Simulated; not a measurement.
# CO2 (CO2-III): the structure under pressure, part 2 of 4

The task, for CO2 (CO2-III): follow the structure under pressure.

DFT PBEsol, scalar-relativistic, plane waves, PAW.

### 3 Cell and atoms relaxed at 20 GPa

It takes the final geometry of step 2.

input.yaml reads:

```yaml
crystal:
  lattice:
    - [2.3403972729, -2.1492228063, 0.0]
    - [2.3403972729, 2.1492228063, 0.0]
    - [0.0, 0.0, 5.9850130982]
  atoms:
    - { symbol: C, position: [0.0, 0.0, 0.0] }
    - { symbol: C, position: [0.5, 0.5, 0.5] }
    - { symbol: O, position: [0.7832454111, 0.2167545889, 0.1160326145] }
    - { symbol: O, position: [0.2167545889, 0.7832454111, 0.8839673855] }
    - { symbol: O, position: [0.7167545889, 0.2832454111, 0.6160326145] }
    - { symbol: O, position: [0.2832454111, 0.7167545889, 0.3839673855] }
scf:
  occupations: { method: fixed }
output:
  forces: true
  stress: true
  eigenvalues: true
hamiltonian:
  xc: pbesol
basis:
  ecutwfc: 600
kpoints:
  mp_grid: { grid: [6, 6, 5] }
relax:
  f_tol: 0.003
  max_steps: 60
  cell: { stress_tol: 0.03, p_target: 20 }
```

The run is started by

```console
$ dft run input.yaml --threads 3 --pin off --max-ram 8192MiB --backend cpu --events-out ev --progress --plain --runs-dir out
```

Standard output:

```text
Warning: RAYON_NUM_THREADS=3 ignored (pool sized by the plan → 3); use --threads N
Engine: dft, x86_64-unknown-linux-gnu
Pseudopotentials: kind: paw
Pseudopotential: C, paw, valence charge 4, recommended cutoff 420 eV (normal), C.paw
Pseudopotential: O, paw, valence charge 6, recommended cutoff 420 eV (normal), O.paw
Functional definition: PBEsol
  exchange = pbesol_x
  correlation = pbesol_c
Crystal: 6 atoms, lattice volume = 60.210 Å³
Basis set: ecut = 600 eV, 2019 PW (Γ), exchange–correlation on 54×54×96 points (8 copies of the dense FFT grid, shifted against one another)
Bands: 22, of which v1, the nominal top of the filled ones, is band 16 counted from 1 (15 counted from 0)
Symmetry: 8 space group operations
Space group: Cmce (ITA 64), of the structure as read, at distance tolerance 3.9e-5 Å
k-points: 39 of 180
Non-local potential: C, projectors of the file, l = 0: 2, l = 1: 2, l = 2: 1
Non-local potential: O, projectors of the file, l = 0: 2, l = 1: 2, l = 2: 1
PAW form: soft (Blöchl's): semilocal exchange-correlation on the pseudo side does not see the compensation charge
PAW frozen core: C, regenerated for the run's functional, and the local potential with it (the file was generated under x = pbe(κ = 0.804, μ = 0.2195149727645171), c = pbe(β = 0.06672455060314922))
PAW frozen core: O, regenerated for the run's functional, and the local potential with it (the file was generated under x = pbe(κ = 0.804, μ = 0.2195149727645171), c = pbe(β = 0.06672455060314922))
PAW one-centre angular grid: C, 110 points (default); XC on 64 Gauss nodes
PAW one-centre angular grid: O, 110 points (default); XC on 64 Gauss nodes
Initial density: superposition of atomic densities (neutral atoms: chi_scale 0, normalization atom), corrected by the library's trained network
Initial wavefunctions: pseudopotential atomic-orbital guess
Functional: x = pbesol(κ = 0.804, μ = 0.12345679012345678), c = pbesol(β = 0.046)
SCF iter   1: F=—  HF=-2733.909566 eV  |F-HF|=—  |Δ(HF+E_count)|=         —  Δρ=1.48e-2  dr2=9.37e-2  ethr=1.77e-3  ⟨swp⟩=4.0  Hψ=3559  notcnv=0  defer=91
preconditioner: auto → none  [insulator: Δε(μ)=5.822 eV  Ē_g=16.463 eV  n_scr=16 (ndim 8)  ℏωp=27.1 eV  f_vac=0.001  ε∞_Penn≈3.7]
SCF iter   2: F=—  HF=-2733.896511 eV  |F-HF|=—  |Δ(HF+E_count)|=   1.31e-2  Δρ=8.08e-3  dr2=3.12e-2  ethr=2.93e-4  ⟨swp⟩=2.0  Hψ=1805  notcnv=0  defer=145
SCF iter   3: F=—  HF=-2733.888718 eV  |F-HF|=—  |Δ(HF+E_count)|=   7.79e-3  Δρ=1.79e-3  dr2=7.33e-4  ethr=9.74e-5  ⟨swp⟩=2.0  Hψ=1392  notcnv=0  defer=152
SCF iter   4: F=—  HF=-2733.889526 eV  |F-HF|=—  |Δ(HF+E_count)|=   8.09e-4  Δρ=3.49e-4  dr2=3.16e-5  ethr=2.29e-6  ⟨swp⟩=2.5  Hψ=1484  notcnv=0  defer=156
SCF iter   5: F=—  HF=-2733.889482 eV  |F-HF|=—  |Δ(HF+E_count)|=   4.40e-5  Δρ=7.59e-5  dr2=8.12e-7  ethr=9.86e-8  ⟨swp⟩=2.8  Hψ=1501  notcnv=0  defer=60
SCF iter   6: F=-2733.889483 eV  HF=-2733.889483 eV  |F-HF|=1.14e-8  |Δ(HF+E_count)|=   7.94e-7  Δρ=7.08e-6  dr2=1.71e-8  ethr=3.13e-10  ⟨swp⟩=10.5  Hψ=4622  notcnv=0
SCF 1 converged in 6 iterations: F = -2733.889483 eV  dr2 = 1.71e-8
relax step   1: F+E_penalty+E_count = -2733.88948316 eV  Δ(F+E_penalty+E_count) = +0.000e0 eV  max|allowed force component| = 4.341e-4 eV/Å  Δτ_max = 0.0000 Å  P = +10.001 GPa  Ω = 60.210 Å³  (6 SCF iters, dr2 threshold 1.00e-7 eV, accepted)
Crystal: 6 atoms, lattice volume = 52.840 Å³
Basis set: ecut = 600 eV, 1739 PW (Γ), exchange–correlation on 54×54×96 points (8 copies of the dense FFT grid, shifted against one another)
Initial density: handed on by an earlier stage of this run
Initial wavefunctions: those handed on with the density
iter 1 solved again at ethr=2.96e-4 eV; its pass at ethr=3.10e-3 eV (dr2=9.46e-2 eV) is discarded
SCF iter   1: F=—  HF=-2733.256311 eV  |F-HF|=—  |Δ(HF+E_count)|=         —  Δρ=1.62e-2  dr2=9.12e-2  ethr=2.96e-4  ⟨swp⟩=1.6  Hψ=4427  notcnv=0  defer=97
preconditioner: auto → none  [insulator: Δε(μ)=5.391 eV  Ē_g=16.893 eV  n_scr=16 (ndim 8)  ℏωp=28.9 eV  f_vac=0.000  ε∞_Penn≈3.9]
SCF iter   2: F=—  HF=-2733.231766 eV  |F-HF|=—  |Δ(HF+E_count)|=   2.45e-2  Δρ=8.36e-3  dr2=1.39e-2  ethr=2.85e-4  ⟨swp⟩=2.0  Hψ=1488  notcnv=0  defer=150
SCF iter   3: F=—  HF=-2733.229048 eV  |F-HF|=—  |Δ(HF+E_count)|=   2.72e-3  Δρ=3.42e-3  dr2=3.64e-3  ethr=4.35e-5  ⟨swp⟩=2.0  Hψ=1485  notcnv=0  defer=153
SCF iter   4: F=—  HF=-2733.228391 eV  |F-HF|=—  |Δ(HF+E_count)|=   6.57e-4  Δρ=9.60e-4  dr2=1.16e-4  ethr=1.14e-5  ⟨swp⟩=2.0  Hψ=1347  notcnv=0  defer=156
SCF iter   5: F=—  HF=-2733.228419 eV  |F-HF|=—  |Δ(HF+E_count)|=   2.78e-5  Δρ=1.24e-4  dr2=2.50e-6  ethr=3.62e-7  ⟨swp⟩=2.3  Hψ=1377  notcnv=0  defer=61
SCF iter   6: F=-2733.228420 eV  HF=-2733.228420 eV  |F-HF|=2.49e-7  |Δ(HF+E_count)|=   6.95e-7  Δρ=2.99e-5  dr2=3.32e-7  ethr=1.87e-9  ⟨swp⟩=10.2  Hψ=4694  notcnv=0
SCF 2 converged in 6 iterations: F = -2733.228420 eV  dr2 = 3.32e-7
relax step   2: F+E_penalty+E_count = -2733.22841956 eV  Δ(F+E_penalty+E_count) = +6.611e-1 eV  max|allowed force component| = 4.927e-2 eV/Å  Δτ_max = 0.0436 Å  P = +20.265 GPa  Ω = 52.840 Å³  energy of the carried Pulay correction = +2.392e-3 eV  (6 SCF iters, dr2 threshold 6.00e-7 eV, accepted)
Crystal: 6 atoms, lattice volume = 52.846 Å³
Basis set: ecut = 600 eV, 1743 PW (Γ), exchange–correlation on 54×54×96 points (8 copies of the dense FFT grid, shifted against one another)
iter 1 solved again at ethr=1.39e-7 eV; its pass at ethr=3.10e-3 eV (dr2=4.45e-5 eV) is discarded
SCF iter   1: F=—  HF=-2733.229638 eV  |F-HF|=—  |Δ(HF+E_count)|=         —  Δρ=4.64e-4  dr2=4.54e-5  ethr=1.39e-7  ⟨swp⟩=3.0  Hψ=4343  notcnv=0  defer=149
preconditioner: auto → none  [insulator: Δε(μ)=5.300 eV  Ē_g=16.831 eV  n_scr=16 (ndim 8)  ℏωp=28.9 eV  f_vac=0.000  ε∞_Penn≈3.9]
SCF iter   2: F=—  HF=-2733.229629 eV  |F-HF|=—  |Δ(HF+E_count)|=   9.57e-6  Δρ=1.99e-4  dr2=6.36e-6  ethr=1.39e-7  ⟨swp⟩=2.2  Hψ=1261  notcnv=0  defer=149
SCF iter   3: F=—  HF=-2733.229629 eV  |F-HF|=—  |Δ(HF+E_count)|=   6.68e-7  Δρ=9.28e-5  dr2=2.73e-6  ethr=1.99e-8  ⟨swp⟩=2.0  Hψ=1404  notcnv=0  defer=149
SCF iter   4: F=-2733.229629 eV  HF=-2733.229629 eV  |F-HF|=2.94e-8  |Δ(HF+E_count)|=   4.96e-7  Δρ=2.82e-5  dr2=1.07e-7  ethr=1.87e-9  ⟨swp⟩=7.2  Hψ=4814  notcnv=0
SCF 3 converged in 4 iterations: F = -2733.229629 eV  dr2 = 1.07e-7
relax step   3: F+E_penalty+E_count = -2733.22962889 eV  Δ(F+E_penalty+E_count) = -1.209e-3 eV  max|allowed force component| = 1.059e-2 eV/Å  Δτ_max = 0.0022 Å  P = +20.058 GPa  Ω = 52.846 Å³  energy of the carried Pulay correction = +2.389e-3 eV  (4 SCF iters, dr2 threshold 6.00e-7 eV, accepted)
Crystal: 6 atoms, lattice volume = 52.832 Å³
Basis set: ecut = 600 eV, 1735 PW (Γ), exchange–correlation on 54×54×96 points (8 copies of the dense FFT grid, shifted against one another)
iter 1 solved again at ethr=1.09e-7 eV; its pass at ethr=3.10e-3 eV (dr2=3.49e-5 eV) is discarded
SCF iter   1: F=—  HF=-2733.228107 eV  |F-HF|=—  |Δ(HF+E_count)|=         —  Δρ=4.87e-4  dr2=3.78e-5  ethr=1.09e-7  ⟨swp⟩=3.0  Hψ=4378  notcnv=0  defer=148
preconditioner: auto → none  [insulator: Δε(μ)=5.311 eV  Ē_g=16.827 eV  n_scr=16 (ndim 8)  ℏωp=28.9 eV  f_vac=0.000  ε∞_Penn≈3.9]
SCF iter   2: F=—  HF=-2733.228108 eV  |F-HF|=—  |Δ(HF+E_count)|=   1.16e-6  Δρ=2.39e-4  dr2=8.44e-6  ethr=1.09e-7  ⟨swp⟩=1.1  Hψ=826  notcnv=0  defer=148
SCF iter   3: F=—  HF=-2733.228110 eV  |F-HF|=—  |Δ(HF+E_count)|=   2.18e-6  Δρ=3.01e-5  dr2=3.32e-7  ethr=2.64e-8  ⟨swp⟩=2.1  Hψ=1427  notcnv=0  defer=149
SCF iter   4: F=-2733.228110 eV  HF=-2733.228110 eV  |F-HF|=1.15e-7  |Δ(HF+E_count)|=   4.97e-8  Δρ=1.96e-5  dr2=1.43e-7  ethr=5.54e-10  ⟨swp⟩=9.1  Hψ=4417  notcnv=0
SCF 4 converged in 4 iterations: F = -2733.228110 eV  dr2 = 1.43e-7
relax step   4: F+E_penalty+E_count = -2733.22810991 eV  Δ(F+E_penalty+E_count) = +1.519e-3 eV  max|allowed force component| = 8.270e-3 eV/Å  Δτ_max = 0.0002 Å  P = +19.978 GPa  Ω = 52.832 Å³  energy of the carried Pulay correction = +2.393e-3 eV  (4 SCF iters, dr2 threshold 1.77e-7 eV, accepted)
Crystal: 6 atoms, lattice volume = 52.828 Å³
Basis set: ecut = 600 eV, 1727 PW (Γ), exchange–correlation on 54×54×96 points (8 copies of the dense FFT grid, shifted against one another)
iter 1 solved again at ethr=3.04e-7 eV; its pass at ethr=3.10e-3 eV (dr2=9.72e-5 eV) is discarded
SCF iter   1: F=—  HF=-2733.227864 eV  |F-HF|=—  |Δ(HF+E_count)|=         —  Δρ=7.42e-4  dr2=1.15e-4  ethr=3.04e-7  ⟨swp⟩=3.0  Hψ=4371  notcnv=0  defer=149
preconditioner: auto → none  [insulator: Δε(μ)=5.337 eV  Ē_g=16.827 eV  n_scr=16 (ndim 8)  ℏωp=28.9 eV  f_vac=0.000  ε∞_Penn≈3.9]
SCF iter   2: F=—  HF=-2733.227840 eV  |F-HF|=—  |Δ(HF+E_count)|=   2.36e-5  Δρ=3.36e-4  dr2=1.76e-5  ethr=3.04e-7  ⟨swp⟩=2.2  Hψ=1313  notcnv=0  defer=138
SCF iter   3: F=—  HF=-2733.227840 eV  |F-HF|=—  |Δ(HF+E_count)|=   2.83e-7  Δρ=5.20e-5  dr2=3.50e-7  ethr=5.51e-8  ⟨swp⟩=2.0  Hψ=1423  notcnv=0  defer=59
SCF iter   4: F=—  HF=-2733.227840 eV  |F-HF|=—  |Δ(HF+E_count)|=   1.15e-7  Δρ=1.89e-5  dr2=1.49e-7  ethr=1.76e-10  ⟨swp⟩=9.1  Hψ=4439  notcnv=0
SCF iter   5: F=-2733.227840 eV  HF=-2733.227840 eV  |F-HF|=2.40e-10  |Δ(HF+E_count)|=   3.97e-8  Δρ=4.16e-6  dr2=2.22e-9  ethr=1.76e-10  ⟨swp⟩=3.5  Hψ=3591  notcnv=0
SCF 5 converged in 5 iterations: F = -2733.227840 eV  dr2 = 2.22e-9
relax step   5: F+E_penalty+E_count = -2733.22784043 eV  Δ(F+E_penalty+E_count) = +2.695e-4 eV  max|allowed force component| = 3.691e-3 eV/Å  Δτ_max = 0.0022 Å  P = +20.023 GPa  Ω = 52.828 Å³  energy of the carried Pulay correction = +2.393e-3 eV  (5 SCF iters, dr2 threshold 5.64e-8 eV, accepted)
iter 1 solved again at ethr=8.22e-9 eV; its pass at ethr=3.10e-3 eV (dr2=2.63e-6 eV) is discarded
SCF iter   1: F=—  HF=-2733.227754 eV  |F-HF|=—  |Δ(HF+E_count)|=         —  Δρ=1.16e-4  dr2=3.05e-6  ethr=8.22e-9  ⟨swp⟩=3.0  Hψ=4238  notcnv=0  defer=59
preconditioner: auto → none  [insulator: Δε(μ)=5.338 eV  Ē_g=16.825 eV  n_scr=16 (ndim 8)  ℏωp=28.9 eV  f_vac=0.000  ε∞_Penn≈4.0]
SCF iter   2: F=—  HF=-2733.227755 eV  |F-HF|=—  |Δ(HF+E_count)|=   3.74e-7  Δρ=4.98e-5  dr2=3.89e-7  ethr=8.22e-9  ⟨swp⟩=2.9  Hψ=1427  notcnv=0  defer=59
SCF iter   3: F=—  HF=-2733.227755 eV  |F-HF|=—  |Δ(HF+E_count)|=   6.16e-9  Δρ=1.23e-5  dr2=3.30e-8  ethr=1.22e-9  ⟨swp⟩=2.3  Hψ=1435  notcnv=0  defer=59
SCF iter   4: F=—  HF=-2733.227755 eV  |F-HF|=—  |Δ(HF+E_count)|=   1.63e-9  Δρ=6.87e-6  dr2=1.81e-8  ethr=1.32e-11  ⟨swp⟩=8.0  Hψ=4346  notcnv=0
SCF iter   5: F=-2733.227755 eV  HF=-2733.227755 eV  |F-HF|=4.64e-11  |Δ(HF+E_count)|=   4.40e-9  Δρ=8.37e-7  dr2=1.36e-10  ethr=1.32e-11  ⟨swp⟩=3.0  Hψ=3577  notcnv=0
SCF 6 converged in 5 iterations: F = -2733.227755 eV  dr2 = 1.36e-10
relax step   6: F+E_penalty+E_count = -2733.22775461 eV  Δ(F+E_penalty+E_count) = +8.582e-5 eV  max|allowed force component| = 2.162e-3 eV/Å  Δτ_max = 0.0004 Å  P = +19.990 GPa  Ω = 52.828 Å³  energy of the carried Pulay correction = +2.393e-3 eV  (5 SCF iters, dr2 threshold 4.22e-9 eV, accepted)
Basis set: ecut = 600 eV, 1727 PW (Γ), exchange–correlation on 50×50×96 points (8 copies of the dense FFT grid, shifted against one another)
Initial wavefunctions: pseudopotential atomic-orbital guess (no wavefunctions were taken with the density)
iter 1 solved again at ethr=3.92e-8 eV; its pass at ethr=3.10e-3 eV (dr2=1.25e-5 eV) is discarded
SCF iter   1: F=—  HF=-2733.225723 eV  |F-HF|=—  |Δ(HF+E_count)|=         —  Δρ=2.17e-4  dr2=1.84e-6  ethr=3.92e-8  ⟨swp⟩=4.0  Hψ=6203  notcnv=0  defer=150
preconditioner: auto → none  [insulator: Δε(μ)=5.338 eV  Ē_g=16.830 eV  n_scr=16 (ndim 8)  ℏωp=28.9 eV  f_vac=0.000  ε∞_Penn≈3.9]
SCF iter   2: F=—  HF=-2733.225727 eV  |F-HF|=—  |Δ(HF+E_count)|=   4.03e-6  Δρ=1.09e-4  dr2=4.64e-7  ethr=5.74e-9  ⟨swp⟩=2.5  Hψ=1230  notcnv=0  defer=98
SCF iter   3: F=—  HF=-2733.225729 eV  |F-HF|=—  |Δ(HF+E_count)|=   1.81e-6  Δρ=1.55e-5  dr2=9.82e-8  ethr=1.45e-9  ⟨swp⟩=2.1  Hψ=1367  notcnv=0  defer=98
SCF iter   4: F=—  HF=-2733.225729 eV  |F-HF|=—  |Δ(HF+E_count)|=   2.56e-8  Δρ=2.36e-6  dr2=5.27e-10  ethr=3.07e-10  ⟨swp⟩=2.0  Hψ=1346  notcnv=0  defer=98
SCF iter   5: F=-2733.225729 eV  HF=-2733.225729 eV  |F-HF|=1.14e-11  |Δ(HF+E_count)|=  6.21e-10  Δρ=3.71e-7  dr2=1.54e-11  ethr=1.00e-12  ⟨swp⟩=10.9  Hψ=5898  notcnv=0
SCF 7 converged in 5 iterations: F = -2733.225729 eV  dr2 = 1.54e-11
relax step   7: F+E_penalty+E_count = -2733.22572857 eV  Δ(F+E_penalty+E_count) = +2.026e-3 eV  max|allowed force component| = 2.202e-4 eV/Å  Δτ_max = 0.0000 Å  P = +19.984 GPa  Ω = 52.828 Å³  stress off target by 2.30e-2 GPa  SCF on the basis re-selected at this cell (its energy is not comparable with the rows above)  (5 SCF iters)
basis re-selected at this cell: Δ(F+E_penalty+E_count) = +2.026e-3 eV, ΔP = -0.006 GPa vs the last step (what re-selecting the basis moved, of the pressure what is left beyond the Pulay correction that the steps carried, after the strain that the cell walked since its last selection, with what the two solves' SCF thresholds leave and, on support functions, any second-order correction that the steps lacked; it is no measure of the basis error at this ecutwfc). The dense FFT grid was sized anew with the basis: this SCF ran on 25×25×48 points, the steps before it on 27×27×48, so part of this shift can come from that change (see relax.cell in the input reference). This SCF's stress stands 2.30e-2 GPa from its target on what of the cell is left free (relax.cell.stress_tol is 3.00e-2 GPa) and its largest allowed force component is 2.20e-4 eV/Å (relax.f_tol is 3.00e-3 eV/Å): within both
SCF converged after 5 iterations
Free energy (F): -2733.225729 eV
Harris-Foulkes:  -2733.225729 eV  (|F-HF|=1.14e-11)
Internal energy: -2733.225729 eV  (E = F + TS)
E sigma→0 (E₀):  -2733.225729 eV
Fermi energy:    3.262806 eV
--- Per-component energies (eV) ---
  E_band       = -157.679653
  E_kinetic    = 878.912502
  E_local      = -1736.530130  (includes V_loc(G=0)·N_el)
  E_nonlocal   = 253.927645
  E_hartree    = 545.014887
  E_xc         = -380.774012
  E_vxc        = -484.291875  (∫ρ·V_xc dr)
  E_paw        = -802.792391  (= ΣΔE_a)
  E_vpaw       = -159.729967  (= ΣTr[D̂ρ^β])
  E_aug_tail   = 0.002413  (compensation charges beyond the density's cutoff)
  E_ewald      = -1491.169995
  E_core_change = 0.183353  (= ΣΔE_core)
  E_smearing   = -0.000000  (= −TS)
  E_closure    = -0.000000  (closes the sum)
  Σ components = -2733.225729   (vs F -2733.225729, Δ=0.00e0)
--- Forces (eV/Å), atoms counted from 1 ---
  atom   1  C     -0.00000000     0.00000000    -0.00000000
  atom   2  C      0.00000000     0.00000000     0.00000000
  atom   3  O     -0.00000000    -0.00012421    -0.00022021
  atom   4  O     -0.00000000     0.00012421     0.00022021
  atom   5  O     -0.00000000     0.00012421    -0.00022021
  atom   6  O     -0.00000000    -0.00012421     0.00022021
  max |Σ_I F_I| component: 2.78e-17 eV/Å
--- Stress (GPa, compression-positive) ---
       19.976993       0.000000       0.000000
        0.000000      19.986605       0.000000
        0.000000       0.000000      19.989388
  P = ⅓ Tr σ = 19.9843 GPa (199.843 kbar)
--- Band table (eV; the first three rows and the last of 39) ---
  k-point 0: bands = ["-18.9487", "-18.2149", "-17.1153", "-16.6864", "-3.8953", "-2.7182", "-2.5948", "-1.5009", "-0.1577", "-0.0057", "0.0079", "0.1612", "1.0167", "1.0509", "1.7891", "2.0094", "8.6012", "9.6303", "9.9901", "10.5484", "12.1507", "13.8695"]
  k-point 1: bands = ["-18.8952", "-18.3143", "-17.0447", "-16.7106", "-3.8207", "-2.9015", "-2.4430", "-1.4364", "-0.1771", "-0.1377", "-0.0623", "0.1109", "1.1086", "1.1552", "1.7698", "1.9197", "8.7308", "9.8003", "9.8497", "10.8998", "11.8903", "13.4855"]
  k-point 2: bands = ["-18.7446", "-18.5291", "-16.9058", "-16.7846", "-3.5999", "-3.2633", "-2.0414", "-1.5813", "-0.3328", "-0.2092", "-0.0794", "0.0109", "1.3463", "1.4024", "1.6165", "1.6888", "9.0696", "9.4940", "10.3783", "11.2007", "11.6993", "12.6360"]
  k-point 38: bands = ["-17.7002", "-17.6057", "-17.1707", "-17.1523", "-4.1123", "-3.8569", "-3.6204", "-3.2597", "-1.8671", "-1.7157", "-1.1531", "-1.0890", "1.2080", "1.6863", "2.0890", "2.6711", "11.0829", "11.8675", "12.4406", "12.5379", "14.6550", "15.5301"]
--- Relaxed structure (6 steps of the walk, 6 accepted, 1 SCFs on fresh bases) ---
  F+E_penalty+E_count = -2733.22572857 eV   max|allowed force component| = 2.202e-4 eV/Å   (the final SCF, on the basis selected at the relaxed cell)
  cell:  # Å, volume = 52.8278 Å³
    - [2.2145917738567666, -2.056281681898049, 0.0]
    - [2.2145917738567666, 2.056281681898049, 0.0]
    - [0.0, 0.0, 5.800375373069605]
  atoms:
    - { symbol: C, position: [-2.7640337642038544e-19, 2.7640337642038544e-19, 9.661485266136578e-20] }
    - { symbol: C, position: [0.5, 0.5, 0.5] }
    - { symbol: O, position: [0.7745700522197261, 0.22542994778027398, 0.11984928550071614] }
    - { symbol: O, position: [0.22542994778027398, 0.7745700522197261, 0.8801507144992841] }
    - { symbol: O, position: [0.725429947780274, 0.27457005221972597, 0.6198492855007163] }
    - { symbol: O, position: [0.27457005221972597, 0.725429947780274, 0.3801507144992837] }
```

Run time: 35 s. Hardware: 3 threads of AMD EPYC 7R43 (Zen 3), shared host; peak memory 0.45 GiB.

The steps of the relaxation:

| step | energy from step 1 (eV/cell) | largest force component (eV/Å) | pressure (GPa) | volume (Å³) |
| --- | --- | --- | --- | --- |
| 1 | 0.0000 | 0.0004 | 10.00 | 60.21 |
| 2 | 0.6611 | 0.0493 | 20.27 | 52.84 |
| 3 | 0.6599 | 0.0106 | 20.06 | 52.85 |
| 4 | 0.6614 | 0.0083 | 19.98 | 52.83 |
| 5 | 0.6616 | 0.0037 | 20.02 | 52.83 |
| 6 | 0.6617 | 0.0022 | 19.99 | 52.83 |
| 7 | 0.6638 | 0.0002 | 19.98 | 52.83 |

Step 1 is the start. Step 7 repeats the geometry before it on a plane-wave basis chosen anew for that cell, so its energy need not be comparable with the rows above.

Lengths and angles in the start's conventional setting:

«Before» is this run's own start.

|  | before | after | change |
| --- | --- | --- | --- |
| a (Å) | 4.681 | 4.429 | -5.4 % |
| b (Å) | 4.298 | 4.113 | -4.3 % |
| c (Å) | 5.985 | 5.800 | -3.1 % |
| volume (Å³/atom) | 10.03 | 8.80 | -12.3 % |
| shortest distance (Å) | 1.162 | 1.159 | -0.3 % |
| space group (0.01 Å) | Cmce | Cmce | same |

The run keeps the 8 symmetry operations of the start, so it could not have lowered the symmetry.

(Continued in part 3 of 4.)
